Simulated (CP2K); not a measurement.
**CH5FOSn (SMILES [CH3][SnH]([OH])[F]) at revPBE-D3(BJ)/TZV2P-MOLOPT-PBE-GTH (core potential)**

What is the energy change on altering one bond length of CH5FOSn at revPBE-D3(BJ)/TZV2P-MOLOPT-PBE-GTH (core potential)? 

The results are computed with CP2K 2026.2.

2 further runs of the same task are left out: 2 set aside as unsound or not needed.

## Step 1: The system as given

CH5FOSn: 9 atoms, total charge 0, spin state singlet. SMILES: `[CH3][SnH]([OH])[F]`. The coordinates come from a PBE0-D4/def2-TZVP relaxation. This is one conformer, not always the lowest.

Bond lengths: C1–Sn2 2.120 Å, Sn2–O3 1.954 Å, Sn2–F4 1.928 Å, C1–H5 1.090 Å, C1–H6 1.090 Å, C1–H7 1.090 Å, Sn2–H8 1.697 Å, O3–H9 0.960 Å. Some angles: C1–Sn2–O3 112.2°, C1–Sn2–F4 104.4°, O3–Sn2–F4 104.6°, C1–Sn2–H8 121.5°, O3–Sn2–H8 105.6°, F4–Sn2–H8 107.3°, Sn2–C1–H5 109.8°, Sn2–C1–H6 110.0°, Sn2–C1–H7 108.7°, Sn2–O3–H9 113.8°.

## Step 2: The energy at revPBE-D3(BJ)/TZV2P-MOLOPT-PBE-GTH (core potential)

The input, qs.inp:

```
&global
  project_name qs
  run_type ENERGY
  print_level MEDIUM
&end global

&force_eval
  method QS
  &dft
    basis_set_file_name BASIS_MOLOPT_UZH
    potential_file_name POTENTIAL_UZH
    &qs
      method GPW
      eps_default 1.0E-10
    &end qs
    &mgrid
      cutoff 400
      rel_cutoff 50
      ngrids 4
    &end mgrid
    &poisson
      periodic NONE
      poisson_solver MULTIPOLE
    &end poisson
    &scf
      scf_guess ATOMIC
      eps_scf 1.0E-06
      max_scf 30
      &ot
        minimizer CG
        preconditioner FULL_ALL
      &end ot
      &outer_scf
        eps_scf 1.0E-06
        max_scf 5
      &end outer_scf
    &end scf
    &xc
      &xc_functional
        &pbe
          parametrization REVPBE
        &end pbe
      &end xc_functional
      &vdw_potential
        potential_type PAIR_POTENTIAL
        &pair_potential
          type DFTD3(BJ)
          parameter_file_name dftd3.dat
          reference_functional revPBE
          r_cutoff 15
        &end pair_potential
      &end vdw_potential
    &end xc
    &print
      &moments
        periodic F
        reference COM
        max_moment 1
      &end moments
      &mo_cubes
        nlumo 3
        nhomo -1
        write_cube F
      &end mo_cubes
      &hirshfeld OFF
      &end hirshfeld
    &end print
  &end dft
  &subsys
    &cell
      abc 10.5 10.5 9.8
      periodic NONE
    &end cell
    &coord
      UNIT bohr
      C     -0.6576247     2.4961392    -0.3261667
      Sn    -0.5124937    -1.4312786     0.4489989
      O      2.8863677    -2.5443273     1.3700514
      F     -1.1587801    -3.0160029    -2.7676929
      H     -2.5732401     3.0299869    -0.8613372
      H     -0.0823921     3.5628896     1.3388710
      H      0.6232317     2.9084775    -1.8851908
      H     -2.4730846    -2.7911255     2.5923263
      H      4.1152566    -2.3024423     0.0578256
    &end coord
    &topology
      &center_coordinates
      &end center_coordinates
    &end topology
    &kind C
      basis_set TZV2P-MOLOPT-PBE-GTH-q4
      potential GTH-PBE-q4
    &end kind
    &kind Sn
      basis_set TZV2P-MOLOPT-PBE-GTH-q14
      potential GTH-PBE-q14
    &end kind
    &kind O
      basis_set TZV2P-MOLOPT-PBE-GTH-q6
      potential GTH-PBE-q6
    &end kind
    &kind F
      basis_set TZV2P-MOLOPT-PBE-GTH-q7
      potential GTH-PBE-q7
    &end kind
    &kind H
      basis_set TZV2P-MOLOPT-PBE-GTH-q1
      potential GTH-PBE-q1
    &end kind
  &end subsys
&end force_eval
```

The run is started by

```
OMP_NUM_THREADS=1 cp2k.psmp -i qs.inp -o qs.out
```

Output:

```text
CP2K| version string:                                       CP2K version 2026.2
[...]
 GLOBAL| Method name                                                        CP2K
[...]
 GLOBAL| Run type                                                         ENERGY
[...]
 DFT| Spin restricted Kohn-Sham (RKS) calculation                            RKS
 DFT| Multiplicity                                                             1
[...]
 DFT| Charge                                                                   0
[...]
 FUNCTIONAL| PBE:
[...]
 QS| Method:                                                                 GPW
[...]
 QS| Density cutoff [a.u.]:                                                200.0
[...]
 QS| Relative density cutoff [a.u.]:                                        25.0
[...]
                             - Atoms:                                          9
[...]
                             - Spherical basis functions:                    198
[...]
 Number of electrons:                                                         36
[...]
     1 OT CG       0.15E+00    2.9     0.12712850      -113.2323267230 -1.13E+02
[...]
     3 OT CG       0.11E+00    3.4     0.00000038      -116.5788661004 -7.12E-10
  *** SCF run converged in     3 steps ***
[...]
  Overlap energy of the core charge distribution:               0.00000103574145
  Self energy of the core charge distribution:               -233.61413305926112
  Core Hamiltonian energy:                                     68.72047600584568
  Hartree energy:                                              68.40528011156280
  Exchange-correlation energy:                                -20.07736385785042
  Dispersion energy:                                           -0.01312633648056
  Total energy:                                              -116.57886610044216
[...]
                     Mulliken Population Analysis
 #  Atom  Element  Kind  Atomic population                           Net charge
       1     C        1          4.064306                             -0.064306
       2     Sn       2         12.902666                              1.097334
       3     O        3          6.558750                             -0.558750
       4     F        4          7.535779                             -0.535779
       5     H        5          0.990261                              0.009739
       6     H        5          0.995517                              0.004483
       7     H        5          0.988547                              0.011453
       8     H        5          1.098261                             -0.098261
       9     H        5          0.865914                              0.134086
 # Total charge                             36.000000                 -0.000000
[...]
  Dipole moment [Debye]
    X= -0.2684317E+00 Y=  0.2805540E+01 Z=  0.8485465E+00  Total=      2.9433212
[...]
 HOMO - LUMO gap [eV] :    5.519763
 ENERGY| Total FORCE_EVAL ( QS ) energy [hartree]           -116.578866100442156
[...]
```

It took 2.6 min on 1 thread of Intel Xeon at 2.70GHz, shared host; peak memory 0.87 GiB.

## Step 3: The distorted shape, same level

The input, molecule.xyz:

```xyz
9

C     -0.245395     1.572492     0.338083
Sn    -0.168595    -0.505808     0.748283
O      1.630005    -1.094808     1.235683
F     -0.613200    -1.596000    -1.464600
H     -1.259095     1.854992     0.054883
H      0.059005     2.136992     1.219183
H      0.432405     1.790692    -0.486917
H     -1.206095    -1.225408     1.882483
H      2.280305    -0.966808     0.541283
```

The input, calc.inp:

```
&force_eval
  method QUICKSTEP
  &dft
    basis_set_file_name BASIS_MOLOPT_UZH
    potential_file_name POTENTIAL_UZH
    charge 0
    multiplicity 1
    &qs
      method GPW
      eps_default 1.0E-10
    &end qs
    &mgrid
      cutoff 400
      rel_cutoff 50
      ngrids 4
    &end mgrid
    &poisson
      periodic NONE
      poisson_solver MULTIPOLE
    &end poisson
    &scf
      scf_guess ATOMIC
      eps_scf 1.0E-06
      max_scf 100
      added_mos 3
      &diagonalization
        algorithm STANDARD
      &end diagonalization
      &mixing
        method BROYDEN_MIXING
        alpha 0.3
        nbuffer 8
      &end mixing
    &end scf
    &xc
      &xc_functional
        &pbe
          parametrization REVPBE
        &end pbe
      &end xc_functional
      &vdw_potential
        potential_type PAIR_POTENTIAL
        &pair_potential
          type DFTD3(BJ)
          parameter_file_name dftd3.dat
          reference_functional revPBE
          r_cutoff 15
        &end pair_potential
      &end vdw_potential
    &end xc
    &print
      &moments
        periodic F
        reference COM
        max_moment 1
      &end moments
      &mo ON
        energies T
        occupation_numbers T
        ndigits 6
        &each
          qs_scf 0
        &end each
        add_last NUMERIC
      &end mo
      &hirshfeld OFF
      &end hirshfeld
    &end print
  &end dft
  &subsys
    &cell
      abc [angstrom] 10.5 10.7 10.3
      periodic NONE
    &end cell
    &topology
      coord_file_name molecule.xyz
      coord_file_format XYZ
      &center_coordinates
      &end center_coordinates
    &end topology
    &kind C
      basis_set TZV2P-MOLOPT-PBE-GTH-q4
      potential GTH-PBE-q4
    &end kind
    &kind Sn
      basis_set TZV2P-MOLOPT-PBE-GTH-q14
      potential GTH-PBE-q14
    &end kind
    &kind O
      basis_set TZV2P-MOLOPT-PBE-GTH-q6
      potential GTH-PBE-q6
    &end kind
    &kind F
      basis_set TZV2P-MOLOPT-PBE-GTH-q7
      potential GTH-PBE-q7
    &end kind
    &kind H
      basis_set TZV2P-MOLOPT-PBE-GTH-q1
      potential GTH-PBE-q1
    &end kind
  &end subsys
&end force_eval

&global
  project_name calc
  run_type ENERGY
  print_level MEDIUM
&end global
```

The run is started by

```
OMP_NUM_THREADS=1 cp2k.psmp -i calc.inp > calc.out 2>&1
```

Output:

```text
CP2K| version string:                                       CP2K version 2026.2
[...]
 GLOBAL| Method name                                                        CP2K
[...]
 GLOBAL| Run type                                                         ENERGY
[...]
 DFT| Spin restricted Kohn-Sham (RKS) calculation                            RKS
 DFT| Multiplicity                                                             1
[...]
 DFT| Charge                                                                   0
[...]
 FUNCTIONAL| PBE:
[...]
 QS| Method:                                                                 GPW
[...]
 QS| Density cutoff [a.u.]:                                                200.0
[...]
 QS| Relative density cutoff [a.u.]:                                        25.0
[...]
                             - Atoms:                                          9
[...]
                             - Spherical basis functions:                    198
[...]
 Number of electrons:                                                         36
[...]
     1 NoMix/Diag. 0.30E+00    3.3     1.23006573      -116.0040732294 -1.16E+02
[...]
    24 Broy./Diag. 0.30E+00    3.8     0.00000066      -116.5383617270  2.81E-07
  *** SCF run converged in    24 steps ***
[...]
  Overlap energy of the core charge distribution:               0.00000103396861
  Self energy of the core charge distribution:               -233.61413305926112
  Core Hamiltonian energy:                                     68.37868061372852
  Hartree energy:                                              68.68519017805207
  Exchange-correlation energy:                                -19.97528169514978
  Dispersion energy:                                           -0.01281879830529
  Total energy:                                              -116.53836172696700
[...]
                     Mulliken Population Analysis
 #  Atom  Element  Kind  Atomic population                           Net charge
       1     C        1          4.043190                             -0.043190
       2     Sn       2         12.946360                              1.053640
       3     O        3          6.528813                             -0.528813
       4     F        4          7.599836                             -0.599836
       5     H        5          0.978979                              0.021021
       6     H        5          0.989498                              0.010502
       7     H        5          0.976226                              0.023774
       8     H        5          1.080383                             -0.080383
       9     H        5          0.856715                              0.143285
 # Total charge                             36.000000                  0.000000
[...]
  Dipole moment [Debye]
    X=  0.4289000E+00 Y=  0.4185177E+01 Z=  0.3221849E+01  Total=      5.2990539
 ENERGY| Total FORCE_EVAL ( QS ) energy [hartree]           -116.538361726966997
[...]
```

Wall time 100 s (1 thread of Intel Xeon at 2.70GHz, shared host); peak memory 1.6 GiB.

## Step 4: What came out

Level: revPBE-D3(BJ)/TZV2P-MOLOPT-PBE-GTH (core potential).

```
                                                          quantity          value
                                         first shape: total energy  -116.57887 Eh
                                        first shape: dipole moment         2.94 D
                                          first shape: HOMO energy       -6.91 eV
                                          first shape: LUMO energy       -1.39 eV
                                        first shape: HOMO–LUMO gap        5.52 eV
                                    first shape: dispersion energy  -34.46 kJ/mol
                                     distorted shape: total energy  -116.53836 Eh
                                    distorted shape: dipole moment         5.30 D
                                      distorted shape: HOMO energy       -6.44 eV
                                      distorted shape: LUMO energy       -3.10 eV
                                    distorted shape: HOMO–LUMO gap        3.34 eV
                                distorted shape: dispersion energy  -33.66 kJ/mol
energy change with the Sn2–F4 bond stretched from 1.928 to 2.507 Å       1.102 eV
```

What this shows: With the Sn2–F4 bond stretched from 1.928 to 2.507 Å the energy rises by 1.10 eV (25 kcal/mol). The first shape isn't relaxed at this level, so the change isn't measured from a minimum.
